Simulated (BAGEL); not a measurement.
# A workflow on CHClFNSi (SMILES FC1=N[SiH]1Cl)

We compute the energy (HF/def2-SV(P)), then a single-point energy (NEVPT2(2,2)/def2-SV(P)), then the energy (CASPT2(2,2)/def2-SV(P)) of CHClFNSi. 

Program for the calculation: BAGEL 1.2.2.

1 further run of the same task is left out (set aside as unsound or not needed).

### 1 The molecule

CHClFNSi has 6 atoms, charge 0, and is taken as a singlet. As SMILES, `FC1=N[SiH]1Cl`. The Si4–H6 distance was set to 4.114 Å, away from the relaxed value. At this shape a bond of the SMILES string is far longer than usual.

Bond lengths: F1–C2 1.310 Å, C2–N3 1.270 Å, C2–Si4 1.756 Å, N3–Si4 1.774 Å, Si4–Cl5 2.023 Å. Angles: F1–C2–N3 128.1°, F1–C2–Si4 162.2°, N3–C2–Si4 69.7°, C2–N3–Si4 68.1°, C2–Si4–N3 42.2°, C2–Si4–Cl5 123.2°, N3–Si4–Cl5 119.8°.

### 2 A single-point energy at HF/def2-SV(P) (density fitting with svp-jkfit) (run 1)

calc.json

```json
{ "bagel" : [

{
  "title" : "molecule",
  "basis" : "def2-sv_p_.json",
  "df_basis" : "svp-jkfit",
  "geometry" : [
    { "atom" : "F", "xyz" : [     2.27101239,    -5.65871874,    -5.59698517 ] },
    { "atom" : "C", "xyz" : [     2.38118342,    -3.31999369,    -4.79082800 ] },
    { "atom" : "N", "xyz" : [     4.31569605,    -2.08789225,    -4.08577118 ] },
    { "atom" : "Si", "xyz" : [     1.52986180,    -0.22670099,    -3.94630940 ] },
    { "atom" : "Cl", "xyz" : [     0.97843972,     2.56442449,    -6.49989631 ] },
    { "atom" : "H", "xyz" : [    -1.53748117,     1.86969503,     2.88258823 ] }
  ]
},

{ "title" : "hf" },

{ "title" : "print", "file" : "orbitals.molden", "orbitals" : "true" }

]}
```

The basis set def2-SV(P) is read from a file made from the Basis Set Exchange's data (not shown).

Command:

```sh
$ BAGEL_NUM_THREADS=1 BAGEL calc.json > calc.out
```

The program printed:

```text
* using 1 threads per process

  ===============================================================
  ===============================================================

  *** Geometry ***

  { "atom" : "F", "xyz" : [      2.271012,     -5.658719,     -5.596985 ] },
  { "atom" : "C", "xyz" : [      2.381183,     -3.319994,     -4.790828 ] },
  { "atom" : "N", "xyz" : [      4.315696,     -2.087892,     -4.085771 ] },
  { "atom" : "Si", "xyz" : [      1.529862,     -0.226701,     -3.946309 ] },
  { "atom" : "Cl", "xyz" : [      0.978440,      2.564424,     -6.499896 ] },
  { "atom" : "H", "xyz" : [     -1.537481,      1.869695,      2.882588 ] },

  Number of auxiliary basis functions:      503

  Since a DF basis is specified, we compute 2- and 3-index integrals:
    o Being stored without compression. Storage requirement is 0.026 GB

  Number of basis functions:       80
  Number of electrons      :       54

    * METHOD: MOLECULE                             0.13

  *** RHF ***

  === Nuclear Repulsion ===
   251.7415686637

      * DIIS with orbital gradients will be used.

  === RHF iteration (def2-sv_p_.json) ===
      0       -939.78957145          0.02047869           0.04
      1       -939.77415678          0.01980753           0.04
      2       -940.07481778          0.00414014           0.04
      3       -940.09325327          0.00162218           0.04
      4       -940.09672994          0.00044723           0.04
      5       -940.09693488          0.00021006           0.04
      6       -940.09699276          0.00007920           0.04
      7       -940.09700312          0.00003261           0.04
      8       -940.09700393          0.00001786           0.04
      9       -940.09700434          0.00000540           0.04
     10       -940.09700437          0.00000325           0.04
     11       -940.09700438          0.00000142           0.04
     12       -940.09700438          0.00000083           0.04
     13       -940.09700439          0.00000032           0.04
     14       -940.09700439          0.00000016           0.04
     15       -940.09700439          0.00000009           0.04
     16       -940.09700439          0.00000004           0.04
     17       -940.09700439          0.00000003           0.04
     18       -940.09700439          0.00000001           0.04
     19       -940.09700439          0.00000001           0.04
    * SCF iteration converged.

    * Permanent dipole moment:
           (    0.417657,    -0.279015,     0.535029) a.u.

    * METHOD: HF                                   0.91

    * METHOD: PRINT                                0.01

  ===============================================================
```

Wall time 1.2 s (1 thread of AMD EPYC 9R45 (Zen 5), shared host); peak memory 0.15 GiB.

### 3 A single-point energy at NEVPT2(2,2)/def2-SV(P) (density fitting with svp-jkfit) (run 2)

input.json

```json
{ "bagel": [

{
  "title": "molecule",
  "basis": "def2-sv_p_.json",
  "df_basis": "svp-jkfit",
  "geometry": [
    { "atom": "F", "xyz": [     2.27101239,    -5.65871874,    -5.59698517 ] },
    { "atom": "C", "xyz": [     2.38118342,    -3.31999369,    -4.79082800 ] },
    { "atom": "N", "xyz": [     4.31569605,    -2.08789225,    -4.08577118 ] },
    { "atom": "Si", "xyz": [     1.52986180,    -0.22670099,    -3.94630940 ] },
    { "atom": "Cl", "xyz": [     0.97843972,     2.56442449,    -6.49989631 ] },
    { "atom": "H", "xyz": [    -1.53748117,     1.86969503,     2.88258823 ] }
  ]
},

{ "title": "hf" },

{ "title": "casscf", "nstate": 1, "nact": 2, "nclosed": 26, "active": [27, 28], "maxiter": 200, "natocc": true },

{ "title": "nevpt2", "nstate": 1, "nact": 2, "nclosed": 26, "active": [27, 28], "maxiter": 200, "natocc": true, "ncore": 13 },

{ "title": "print", "file": "orbitals.molden", "orbitals": true }

]}
```

The basis set def2-SV(P) is read from a file made from the Basis Set Exchange's data (not shown).

Command:

```sh
$ BAGEL_NUM_THREADS=1 BAGEL input.json > input.out
```

The program printed:

```text
* using 1 threads per process

  ===============================================================
  ===============================================================

  *** Geometry ***

  { "atom" : "F", "xyz" : [      2.271012,     -5.658719,     -5.596985 ] },
  { "atom" : "C", "xyz" : [      2.381183,     -3.319994,     -4.790828 ] },
  { "atom" : "N", "xyz" : [      4.315696,     -2.087892,     -4.085771 ] },
  { "atom" : "Si", "xyz" : [      1.529862,     -0.226701,     -3.946309 ] },
  { "atom" : "Cl", "xyz" : [      0.978440,      2.564424,     -6.499896 ] },
  { "atom" : "H", "xyz" : [     -1.537481,      1.869695,      2.882588 ] },

  Number of auxiliary basis functions:      503

  Since a DF basis is specified, we compute 2- and 3-index integrals:
    o Being stored without compression. Storage requirement is 0.026 GB

  Number of basis functions:       80
  Number of electrons      :       54

    * METHOD: MOLECULE                             0.13

  *** RHF ***

  === Nuclear Repulsion ===
   251.7415686637

      * DIIS with orbital gradients will be used.

  === RHF iteration (def2-sv_p_.json) ===
      0       -939.78957145          0.02047869           0.04
      1       -939.77415678          0.01980753           0.04
      2       -940.07481778          0.00414014           0.04
      3       -940.09325327          0.00162218           0.04
      4       -940.09672994          0.00044723           0.04
      5       -940.09693488          0.00021006           0.04
      6       -940.09699276          0.00007920           0.04
      7       -940.09700312          0.00003261           0.04
      8       -940.09700393          0.00001786           0.04
      9       -940.09700434          0.00000540           0.04
     10       -940.09700437          0.00000325           0.04
     11       -940.09700438          0.00000142           0.04
     12       -940.09700438          0.00000083           0.04
     13       -940.09700439          0.00000032           0.04
     14       -940.09700439          0.00000016           0.04
     15       -940.09700439          0.00000009           0.04
     16       -940.09700439          0.00000004           0.04
     17       -940.09700439          0.00000003           0.04
     18       -940.09700439          0.00000001           0.04
     19       -940.09700439          0.00000001           0.04
    * SCF iteration converged.

    * Permanent dipole moment:
           (    0.417657,    -0.279015,     0.535029) a.u.

    * METHOD: HF                                   0.90

  ---------------------------
      CASSCF calculation
  ---------------------------

    ==== Active orbitals : =====
         Orbital 27
         Orbital 28
    ============================

    * nstate   :      1
    * nclosed  :     26
    * nact     :      2
    * nvirt    :     52
  === CASSCF iteration (def2-sv_p_.json) ===

    * Using the second-order algorithm

      0  0      -940.22151399     5.66e-03      0.01

      1  0      -940.24245311     3.32e-04      0.25

      2  0      -940.24249974     4.68e-05      0.22

      3  0      -940.24250074     9.11e-06      0.21

      4  0      -940.24250078     1.78e-06      0.21

      5  0      -940.24250078     3.48e-07      0.21

      6  0      -940.24250078     6.81e-08      0.18

      7  0      -940.24250078     1.33e-08      0.16

      8  0      -940.24250078     2.61e-09      0.14

    * Second-order optimization converged. *

     guess   0:   closed 1.                   open ..

  === FCI iteration ===

      0  0      -940.07744812     9.41e-02      0.00
      1  0      -940.24247368     1.60e-03      0.00
      2  0 *    -940.24250078     2.78e-16      0.00

     * ci vector, state   0, <S^2> = 0.0000
       2.     0.7516388199
       .2    -0.6595749271

    * METHOD: CASSCF                               1.70

    * freezing 13 orbitals

  === DF-NEVPT2 calculation ===

    * 3-index integral transformation done
    * assembly done

      NEVPT2 correlation energy:   -0.6667275593      0.08

          (+0)     -0.6234822060
          (+0)'    -0.0035260349
          (+1)     -0.0153275331
          (+1)'    -0.0000000000
          (+2)     -0.0000113276
          (-1)     -0.0243666126
          (-1)'     0.0000000000
          (-2)     -0.0000138452

      NEVPT2 total energy:       -940.9092283372

    * METHOD: NEVPT2                               0.15

    * METHOD: PRINT                                0.01

  ===============================================================
```

Run time: 3.3 s. Hardware: 1 thread of AMD EPYC 9R45 (Zen 5), shared host; peak memory 0.15 GiB.

### 4 The energy at CASPT2(2,2)/def2-SV(P) (density fitting with svp-jkfit) (run 3)

job.json

```json
{ "bagel": [

{
  "title": "molecule",
  "basis": "def2-sv_p_.json",
  "df_basis": "svp-jkfit",
  "geometry": [
    { "atom": "F", "xyz": [  2.27101239, -5.65871874, -5.59698517 ] },
    { "atom": "C", "xyz": [  2.38118342, -3.31999369, -4.79082800 ] },
    { "atom": "N", "xyz": [  4.31569605, -2.08789225, -4.08577118 ] },
    { "atom": "Si", "xyz": [  1.52986180, -0.22670099, -3.94630940 ] },
    { "atom": "Cl", "xyz": [  0.97843972,  2.56442449, -6.49989631 ] },
    { "atom": "H", "xyz": [ -1.53748117,  1.86969503,  2.88258823 ] }
  ]
},
{ "title": "hf" },
{ "title": "casscf", "nstate": 1, "nact": 2, "nclosed": 26, "active": [27, 28], "maxiter": 200, "natocc": true },
{ "title": "print", "file": "orbitals.molden", "orbitals": true },
{ "title": "smith", "method": "caspt2", "ms": true, "xms": true, "sssr": true, "shift": 0.2, "shift_imag": true, "ncore": 13 }

]}
```

The basis set def2-SV(P) is read from a file made from the Basis Set Exchange's data (not shown).

Command:

```sh
$ BAGEL_NUM_THREADS=1 BAGEL job.json > job.out
```

The program printed:

```text
* using 1 threads per process

  ===============================================================
  ===============================================================

  *** Geometry ***

  { "atom" : "F", "xyz" : [      2.271012,     -5.658719,     -5.596985 ] },
  { "atom" : "C", "xyz" : [      2.381183,     -3.319994,     -4.790828 ] },
  { "atom" : "N", "xyz" : [      4.315696,     -2.087892,     -4.085771 ] },
  { "atom" : "Si", "xyz" : [      1.529862,     -0.226701,     -3.946309 ] },
  { "atom" : "Cl", "xyz" : [      0.978440,      2.564424,     -6.499896 ] },
  { "atom" : "H", "xyz" : [     -1.537481,      1.869695,      2.882588 ] },

  Number of auxiliary basis functions:      503

  Since a DF basis is specified, we compute 2- and 3-index integrals:
    o Being stored without compression. Storage requirement is 0.026 GB

  Number of basis functions:       80
  Number of electrons      :       54

    * METHOD: MOLECULE                             0.13

  *** RHF ***

  === Nuclear Repulsion ===
   251.7415686637

      * DIIS with orbital gradients will be used.

  === RHF iteration (def2-sv_p_.json) ===
      0       -939.78957145          0.02047869           0.04
      1       -939.77415678          0.01980753           0.04
      2       -940.07481778          0.00414014           0.04
      3       -940.09325327          0.00162218           0.04
      4       -940.09672994          0.00044723           0.04
      5       -940.09693488          0.00021006           0.04
      6       -940.09699276          0.00007920           0.04
      7       -940.09700312          0.00003261           0.04
      8       -940.09700393          0.00001786           0.04
      9       -940.09700434          0.00000540           0.04
     10       -940.09700437          0.00000325           0.04
     11       -940.09700438          0.00000142           0.04
     12       -940.09700438          0.00000083           0.04
     13       -940.09700439          0.00000032           0.04
     14       -940.09700439          0.00000016           0.04
     15       -940.09700439          0.00000009           0.04
     16       -940.09700439          0.00000004           0.04
     17       -940.09700439          0.00000003           0.04
     18       -940.09700439          0.00000001           0.04
     19       -940.09700439          0.00000001           0.04
    * SCF iteration converged.

    * Permanent dipole moment:
           (    0.417657,    -0.279015,     0.535029) a.u.

    * METHOD: HF                                   0.89

  ---------------------------
      CASSCF calculation
  ---------------------------

    ==== Active orbitals : =====
         Orbital 27
         Orbital 28
    ============================

    * nstate   :      1
    * nclosed  :     26
    * nact     :      2
    * nvirt    :     52
  === CASSCF iteration (def2-sv_p_.json) ===

    * Using the second-order algorithm

      0  0      -940.22151399     5.66e-03      0.01

      1  0      -940.24245311     3.32e-04      0.23

      2  0      -940.24249974     4.68e-05      0.21

      3  0      -940.24250074     9.11e-06      0.21

      4  0      -940.24250078     1.78e-06      0.22

      5  0      -940.24250078     3.48e-07      0.23

      6  0      -940.24250078     6.81e-08      0.19

      7  0      -940.24250078     1.33e-08      0.16

      8  0      -940.24250078     2.61e-09      0.15

    * Second-order optimization converged. *

     guess   0:   closed 1.                   open ..

  === FCI iteration ===

      0  0      -940.07744812     9.41e-02      0.00
      1  0      -940.24247368     1.60e-03      0.00
      2  0 *    -940.24250078     2.78e-16      0.00

     * ci vector, state   0, <S^2> = 0.0000
       2.     0.7516388199
       .2    -0.6595749271

    * METHOD: CASSCF                               1.71

    * METHOD: PRINT                                0.01

  === SMITH program ===

    * freezing 13 orbitals

    * Approximate memory requirement for SMITH calulation per MPI process:
      o Storage requirement for T-amplitude, lambda, and residual is 0.02 GB
      o Storage requirement for MO integrals is 0.01 GB
    * Calculating and saving rdm4f

    * Zeroth order energy : state  0       -0.4014102122

    * CASPT2 iteration is performed using orthogonal basis

      -------------------------------------------  CASPT2 iteration  ---------------------------------------------------
       #      aibj      arbs      arbi      airj      risj      airs      arst      rist         Etot      error   time
      ------------------------------------------------------------------------------------------------------------------

       0  -0.62087  -0.00002  -0.02688  -0.01727  -0.00002  -0.00343   0.00000   0.00000   -0.6684867  0.0003219   0.05
       1  -0.62088  -0.00002  -0.02689  -0.01728  -0.00002  -0.00347  -0.00000  -0.00000   -0.6685615  0.0000404   0.04
       2  -0.62088  -0.00002  -0.02689  -0.01728  -0.00002  -0.00347  -0.00000  -0.00000   -0.6685625  0.0000040   0.04
       3  -0.62088  -0.00002  -0.02689  -0.01728  -0.00002  -0.00347  -0.00000  -0.00000   -0.6685626  0.0000004   0.04

      ------------------------------------------------------------------------------------------------------------------

    * CASPT2 energy : state  0     -940.9148337258
        w/o shift correction       -940.9110633327
        reference weight              0.8184377148

    * METHOD: SMITH                                0.29

  ===============================================================
```

Run time: 3.3 s. Hardware: 1 thread of AMD EPYC 9R45 (Zen 5), shared host; peak memory 0.16 GiB.

### 5 What came out

| quantity | value |
| --- | --- |
| run 1, HF/def2-SV(P): total energy | -940.09700 Eh |
| run 1, HF/def2-SV(P): dipole moment | 1.87 D |
| run 1, HF/def2-SV(P): HOMO energy | -7.95 eV |
| run 1, HF/def2-SV(P): LUMO energy | -3.32 eV |
| run 1, HF/def2-SV(P): HOMO–LUMO gap | 4.62 eV |
| run 2, NEVPT2(2,2)/def2-SV(P): total energy | -940.90923 Eh |
| run 3, CASPT2(2,2)/def2-SV(P): total energy | -940.91483 Eh |

In words: One bond (run 1, HF/def2-SV(P)) is far stretched, which a spin-restricted single reference describes badly; a broken-symmetry solution may lie lower.
